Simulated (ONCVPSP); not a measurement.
**An ONCV potential for germanium, from input to tests**

Aim: build the potential from the settings below, then test how well it stands in for the atom: other configurations, scattering, ghost states and the plane-wave cutoff that it needs.

Program: ONCVPSP 4.0.1.1 (patched build). Reference atom: PBE, scalar-relativistic, spherical and spin-unpolarised. All values are calculated.

### 1 Starting point

The settings as typed:

| Property | Result |
| --- | --- |
| element | germanium (Ge, Z = 32) |
| type | optimised norm-conserving Vanderbilt (ONCV) |
| frozen core | [Ar] 3d10 |
| valence charge | 4 |
| reference configuration | 4s2 4p1.5 (charge +0.5) |
| partial waves | 4s: rc 1.30 bohr, ncon 3, nbas 8, qcut 5 1/bohr, 2 projectors, debl 3.1 Ha; 4p: rc 1.65 bohr, ncon 5, nbas 9, qcut 4.6 1/bohr, 2 projectors, debl 3.9 Ha |
| local potential | polynomial inside 0.80 bohr (lpopt 3, dvloc0 0 Ha) |
| core correction | Teter function, fcfact 5.25, rcfact 1.8 |

### 2 Generating the potential

Ge.dat reads:

```
# ATOM AND REFERENCE CONFIGURATION
# atsym  z   nc   nv     iexc    psfile
  Ge 32.00    6    2        4      upf
#
#   n    l    f
    1    0    2.00
    2    0    2.00
    2    1    6.00
    3    0    2.00
    3    1    6.00
    3    2   10.00
    4    0    2.00
    4    1    1.50
#
# PSEUDOPOTENTIAL AND OPTIMIZATION
# lmax
    1
#
#   l,   rc,      ep,       ncon, nbas, qcut
    0    1.30    0.00    3    8    5.00
    1    1.65    0.00    5    9    4.60
#
# LOCAL POTENTIAL
# lloc, lpopt,  rc(5),   dvloc0
    4    3    0.80    0.00
#
# VANDERBILT-KLEINMAN-BYLANDER PROJECTORs
# l, nproj, debl
    0    2    3.10
    1    2    3.90
#
# MODEL CORE CHARGE
# icmod, fcfact, rcfact
    3    5.25    1.80
#
# LOG DERIVATIVE ANALYSIS
# epsh1, epsh2, depsh
   -2.00    5.00    0.02
#
# OUTPUT GRID
# rlmax, drl
    6.00    0.01
#
# TEST CONFIGURATIONS
# ncnf
    4
# nvcnf
#   n    l    f
    2
    4    0    2.00
    4    1    2.00
#
    2
    4    0    2.00
    4    1    1.00
#
    2
    4    0    2.00
    4    1    0.00
#
    2
    4    0    1.00
    4    1    0.00
#
```

On the command line:

```console
$ oncvpsp.x < Ge.dat > Ge.out
```

The output, Ge.out (without the consistency checks and plot data):

```text
ONCVPSP  (Optimized Norm-Conservinng Vanderbilt PSeudopotential)
scalar-relativistic version 4.0.1.1, modified

#   n    l    f        energy (Ha)
    1    0    2.00    -4.0297253E+02
    2    0    2.00    -5.0568342E+01
    2    1    6.00    -4.4207793E+01
    3    0    2.00    -6.3476158E+00
    3    1    6.00    -4.4046814E+00
    3    2   10.00    -1.2326351E+00
    4    0    2.00    -5.7328375E-01
    4    1    1.50    -2.7134665E-01

Reference configufation results
  iterations    24
  all-electron total energy (Ha)   -2.09873018D+03

Begin loop to  construct optimized pseudo wave functions
and semi-local pseudopoentials for all angular momenta

   Wellstate for l =  0  n =  6
     eigenvalue =   2.5267
     asymptotic potential =   3.0267
     half-point radius =  3.2350

Calculating optimized projector #   1

 for l=   0

    Fraction of norm inside rc  0.131761
    Optimizing pswf for qcut=   4.99 a_B^-1,  ecut=  12.45 Ha
    Residual kinetic energy error=  1.65D-03 Ha

    Energy error per electron        Cutoff
         Ha          eV             Ha
         0.01000     0.27211        5.65
         0.00100     0.02721       27.69
         0.00010     0.00272      121.78
         0.00001     0.00027      162.67

Calculating optimized projector #   2

 for l=   0

    Fraction of norm inside rc  0.071039
    Optimizing pswf for qcut=   4.99 a_B^-1,  ecut=  12.45 Ha
    Residual kinetic energy error=  4.17D-03 Ha

    Energy error per electron        Cutoff
         Ha          eV             Ha
         0.01000     0.27211       10.65
         0.00100     0.02721       16.77
         0.00010     0.00272      162.86
         0.00001     0.00027      192.10

   Wellstate for l =  1  n =  6
     eigenvalue =   3.6287
     asymptotic potential =   4.1287
     half-point radius =  3.0129

Calculating optimized projector #   1

 for l=   1

    Fraction of norm inside rc  0.149485
    Optimizing pswf for qcut=   4.61 a_B^-1,  ecut=  10.63 Ha
    Residual kinetic energy error=  5.67D-04 Ha

    Energy error per electron        Cutoff
         Ha          eV             Ha
         0.01000     0.27211        1.97
         0.00100     0.02721        7.29
         0.00010     0.00272       80.27
         0.00001     0.00027       96.77

Calculating optimized projector #   2

 for l=   1

    Fraction of norm inside rc  0.106640
    Optimizing pswf for qcut=   4.61 a_B^-1,  ecut=  10.63 Ha
    Residual kinetic energy error=  4.59D-02 Ha

    Energy error per electron        Cutoff
         Ha          eV             Ha
         0.01000     0.27211       64.01
         0.00100     0.02721      116.72
         0.00010     0.00272      130.01
         0.00001     0.00027      151.57

Construct Vanderbilt / Kleinmman-Bylander projectors

B matrix Hermiticity error, ll=   0
   1   2   -1.6905E-04

  Orthonormal projector coefficients  1.2504E+01  6.6996E+00

B matrix Hermiticity error, ll=   1
   1   2   -1.8999E-04

  Orthonormal projector coefficients  1.6654E+01  3.0538E+00

Model core correction analysis
  based on d2Exc/dn_idn_j

d2excae - all-electron derivatives

   -3.403681D-02   -2.807049D-02
   -2.806820D-02   -3.029591D-02

d2excps - pseudofunction derivatives with no core correction

   -4.454637D-02   -3.245504D-02
   -3.245731D-02   -3.217761D-02

rms 2nd derivative error    6.174145E-03

rmatch, rhocmatch    1.5203    0.6841

Teter function model core charge with specified parameters

d2excps - pseudofunction derivatives with core correction

   -2.309861D-02   -1.904342D-02
   -1.904350D-02   -2.105391D-02

rms 2nd derivative error    9.591557E-03

Pseudoatom total energy   -3.813502

Diagnostic tests using Vanderbilt-Kleinman-Bylander pseudopotentials
  1 or more projectors used as specified by nproj input data

   l    rcore       rmatch      e in        delta e   norm test  slope test

   0   1.3013542   1.3408661  -0.5732837  -0.0000665   0.9999261   1.0002355
run_diag: lschvkbbe ERROR   2   1   0  60  2.52671625E+00  2.22404462E+00
   0   1.3013542   1.3408661   2.5267162  -0.3026716   0.1469612   0.1843386

   1   1.6531594   1.7033529  -0.2713466   0.0000024   1.0000212   1.0000148
   1   1.6531594   1.7033529   3.6286534   0.0000023   1.0005409   1.0005409

 Testing for bound ghosts
   n   l    E NL Schr. Eq   E Basis Diag.   E Cutoff

       0                       -4.325488    203.95  WARNING - GHOST(-)
   1   0       -0.573350       -0.529260    203.95

   2   1       -0.271344       -0.239002    143.61

 Testing for highly-localized positive-energy ghosts
       l    <radius>/rc     E Basis Diag.   E Cutoff

       1        0.403068        4.719131    143.61  WARNING - GHOST(+)

Test configuration 0

   n   l     f        eae           eps        diff
   1   0  2.0000 -402.97252862
   2   0  2.0000  -50.56834206
   2   1  6.0000  -44.20779277
   3   0  2.0000   -6.34761581
   3   1  6.0000   -4.40468137
   3   2 10.0000   -1.23263510
   4   0  2.0000   -0.57328375   -0.57335025   -6.65D-05
   4   1  1.5000   -0.27134665   -0.27134428    2.37D-06

    Total energies and differences
      AE_ref= -2.09873018D+03  AE_tst= -2.09873018D+03  dif=  0.00D+00
      PS_ref= -3.81350180D+00  PS_tst= -3.81350180D+00  dif=  4.44D-15
      PSP excitation error= -4.44D-15

Test configuration 1

   n   l     f        eae           eps        diff
   1   0  2.0000 -402.81570560
   2   0  2.0000  -50.41248757
   2   1  6.0000  -44.05181077
   3   0  2.0000   -6.19192659
   3   1  6.0000   -4.24897334
   3   2 10.0000   -1.07715362
   4   0  2.0000   -0.43112376   -0.42911262    2.01D-03
   4   1  2.0000   -0.14315416   -0.14077232    2.38D-03

    Total energies and differences
      AE_ref= -2.09873018D+03  AE_tst= -2.09883316D+03  dif= -1.03D-01
      PS_ref= -3.81350180D+00  PS_tst= -3.91579766D+00  dif= -1.02D-01
      PSP excitation error= -6.76D-04

Test configuration 2

   n   l     f        eae           eps        diff
   1   0  2.0000 -403.15060002
   2   0  2.0000  -50.74465659
   2   1  6.0000  -44.38432619
   3   0  2.0000   -6.52362329
   3   1  6.0000   -4.58069972
   3   2 10.0000   -1.40818962
   4   0  2.0000   -0.72980429   -0.73398199   -4.18D-03
   4   1  1.0000   -0.41315242   -0.41764181   -4.49D-03

    Total energies and differences
      AE_ref= -2.09873018D+03  AE_tst= -2.09855959D+03  dif=  1.71D-01
      PS_ref= -3.81350180D+00  PS_tst= -3.64184176D+00  dif=  1.72D-01
      PSP excitation error= -1.06D-03

Test configuration 3

   n   l     f        eae           eps        diff
   1   0  2.0000 -403.55957955
   2   0  2.0000  -51.14734444
   2   1  6.0000  -44.78776752
   3   0  2.0000   -6.92516083
   3   1  6.0000   -4.98220147
   3   2 10.0000   -1.80786425
   4   0  2.0000   -1.07491036   -1.09299757   -1.81D-02

    Total energies and differences
      AE_ref= -2.09873018D+03  AE_tst= -2.09799220D+03  dif=  7.38D-01
      PS_ref= -3.81350180D+00  PS_tst= -3.06323058D+00  dif=  7.50D-01
      PSP excitation error= -1.23D-02

Test configuration 4

   n   l     f        eae           eps        diff
   1   0  2.0000 -404.08879965
   2   0  2.0000  -51.66384468
   2   1  6.0000  -45.30535013
   3   0  2.0000   -7.44173834
   3   1  6.0000   -5.49827965
   3   2 10.0000   -2.31871468
   4   0  1.0000   -1.48670540   -1.52693963   -4.02D-02

    Total energies and differences
      AE_ref= -2.09873018D+03  AE_tst= -2.09671363D+03  dif=  2.02D+00
      PS_ref= -3.81350180D+00  PS_tst= -1.75586619D+00  dif=  2.06D+00
      PSP excitation error= -4.11D-02
```

Run time: 4.8 s. Hardware: 1 thread of Neoverse-N1, shared host.

All-electron and pseudo partial waves u(r) = r·R(r), from the program's wave files:

| r (bohr) | 4p AE | 4p PS |
| --- | --- | --- |
| 0.082 | 0.1456 | 0.0015 |
| 0.165 | 0.1092 | 0.0069 |
| 0.248 | -0.0454 | 0.0172 |
| 0.330 | -0.1800 | 0.0325 |
| 0.413 | -0.2522 | 0.0521 |
| 0.495 | -0.2618 | 0.0742 |
| 0.578 | -0.2252 | 0.0992 |
| 0.660 | -0.1606 | 0.1278 |
| 0.742 | -0.0810 | 0.1614 |
| 0.825 | 0.0056 | 0.1997 |
| 0.908 | 0.0921 | 0.2400 |
| 0.990 | 0.1738 | 0.2793 |
| 1.072 | 0.2495 | 0.3176 |
| 1.155 | 0.3191 | 0.3568 |
| 1.238 | 0.3810 | 0.3981 |
| 1.320 | 0.4348 | 0.4407 |
| 1.402 | 0.4814 | 0.4827 |
| 1.485 | 0.5216 | 0.5218 |
| 1.568 | 0.5554 | 0.5554 |
| 1.650 | 0.5829 | 0.5828 |
| 1.733 | 0.6052 | 0.6052 |
| 1.815 | 0.6223 | 0.6223 |
| 1.898 | 0.6351 | 0.6351 |
| 1.980 | 0.6436 | 0.6436 |
| 2.062 | 0.6485 | 0.6485 |
| 2.145 | 0.6502 | 0.6502 |

Densities times 4π (e/bohr³); a dash where the program caps the true core:

| r (bohr) | pseudo valence | true core | model core |
| --- | --- | --- | --- |
| 0.082 | 0.03921 | – | 3.582 |
| 0.248 | 0.05524 | – | 3.5 |
| 0.413 | 0.1134 | – | 3.342 |
| 0.578 | 0.197 | – | 3.118 |
| 0.742 | 0.3108 | – | 2.842 |
| 0.908 | 0.442 | – | 2.527 |
| 1.072 | 0.5403 | – | 2.195 |
| 1.238 | 0.6348 | 2.664 | 1.855 |
| 1.402 | 0.6819 | 1.192 | 1.531 |
| 1.568 | 0.6521 | 0.5507 | 1.227 |
| 1.733 | 0.5771 | 0.2656 | 0.9562 |
| 1.898 | 0.4859 | 0.132 | 0.7232 |
| 2.062 | 0.3962 | 0.06748 | 0.5307 |

### 3 Transferability, from the output's test configurations

Excitation and ionisation energies from 4s2 4p1.5, with the error of the potential.

```tsv
valence configuration	charge	ΔE all-electron (eV)	error AE − PS (meV)
4s2 4p2	0	-2.802	-18
4s2 4p1	+1	4.642	-29
4s2 4p0	+2	20.081	-335
4s1 4p0	+3	54.873	-1118
```

### 4 Scattering by logarithmic derivatives

Taken from the files of the generation run. The phase is arctan(r·R′/R) of the radial function R, unwrapped, with energies in Ha. A pole is an energy at which the radial function vanishes at the test radius. The pseudo phase is shifted by a multiple of π to meet the all-electron one at the reference energy. Levels narrower than the energy grid can be missing from the poles. The last column is the largest difference on the grid between −0.5 and +0.5 Ha.

```tsv
channel	radius (bohr)	reference (Ha)	poles AE	poles PS	window around the reference with phases within 0.05 rad (Ha)	largest difference near zero (rad)
s	1.32	-0.57	none	none	the whole range	0.001
p	1.67	-0.27	3.31	3.30, 4.80	below 4.5	0.003
```

Phases (rad) along the scan:

| E (Ha) | p AE | p PS | s AE | s PS |
| --- | --- | --- | --- | --- |
| -1.98 | 1.068 | 1.056 | 0.910 | 0.916 |
| -1.62 | 0.970 | 0.960 | 0.798 | 0.801 |
| -1.26 | 0.821 | 0.813 | 0.646 | 0.647 |
| -0.90 | 0.579 | 0.574 | 0.442 | 0.442 |
| -0.54 | 0.186 | 0.185 | 0.175 | 0.175 |
| -0.18 | -0.325 | -0.325 | -0.135 | -0.135 |
| 0.18 | -0.756 | -0.758 | -0.438 | -0.438 |
| 0.54 | -1.028 | -1.032 | -0.691 | -0.690 |
| 0.90 | -1.195 | -1.199 | -0.881 | -0.881 |
| 1.26 | -1.303 | -1.308 | -1.022 | -1.022 |
| 1.62 | -1.379 | -1.383 | -1.126 | -1.126 |
| 1.98 | -1.436 | -1.439 | -1.206 | -1.206 |
| 2.34 | -1.481 | -1.484 | -1.268 | -1.268 |
| 2.70 | -1.518 | -1.520 | -1.318 | -1.318 |
| 3.06 | -1.550 | -1.551 | -1.359 | -1.359 |
| 3.42 | -1.580 | -1.580 | -1.393 | -1.393 |
| 3.78 | -1.608 | -1.608 | -1.422 | -1.422 |
| 4.14 | -1.636 | -1.640 | -1.448 | -1.447 |
| 4.50 | -1.665 | -1.703 | -1.470 | -1.469 |
| 4.86 | -1.698 | -4.746 | -1.490 | -1.488 |

### 5 Convergence and ghost test

Read off the output, the cutoffs (Ha) at which the residual kinetic energy of the hardest occupied pseudo-wave falls to 1 and 0.1 mHa per electron: 28 Ha and 122 Ha.

The program's own ghost test: GHOST(-) flagged for s at -117.7 eV; GHOST(+) flagged for p at 128.4 eV.

Cutoff (Ha) at which the first wave of each channel reaches a given error (Ha per electron):

| error | s | p |
| --- | --- | --- |
| 1.0e-02 | 5.6 | 2.0 |
| 3.2e-03 | 7.4 | 3.1 |
| 1.0e-03 | 27.7 | 7.3 |
| 3.2e-04 | 81.4 | 34.2 |
| 1.0e-04 | 121.8 | 80.3 |
| 3.2e-05 | 133.4 | 90.4 |
| 1.0e-05 | 162.7 | 96.8 |

### 6 Outcome

| quantity | value |
| --- | --- |
| cutoffs for 1 and 0.1 mHa per electron, occupied waves | 28 Ha and 122 Ha |
| bound ghosts | s at -117.70 eV |
| GHOST(+) flags | p at 128 eV |
| largest test error (AE − PS) | -1118 meV, for 4s1 4p0 |
| largest phase difference near zero energy, channels read | 0.003 rad |
| rms error of d²Exc/dn², without and with the model core | 6.17 and 9.59 mHa |

It has a bound ghost (s), a state that the atom doesn't have, and that rules the file out. By total energies transferability is poor: the largest error is 1118 meV on 54.9 eV, for 4s1 4p0. That test lies far up in energy; among those under 40 eV, nearer to bonding, the largest error is 335 meV. The potential is of middling hardness: the looser tolerance needs 28 Ha. The tighter tolerance needs 122 Ha, and converged work needs a cutoff nearer that. At the looser tolerance the 4s wave is the slowest; 4p needs 7 Ha. Near zero energy the phases of the channels with partial waves agree within 0.003 rad. The program also flags highly localised states, GHOST(+) (p). These are tests on the free atom; a crystal test is still owed.
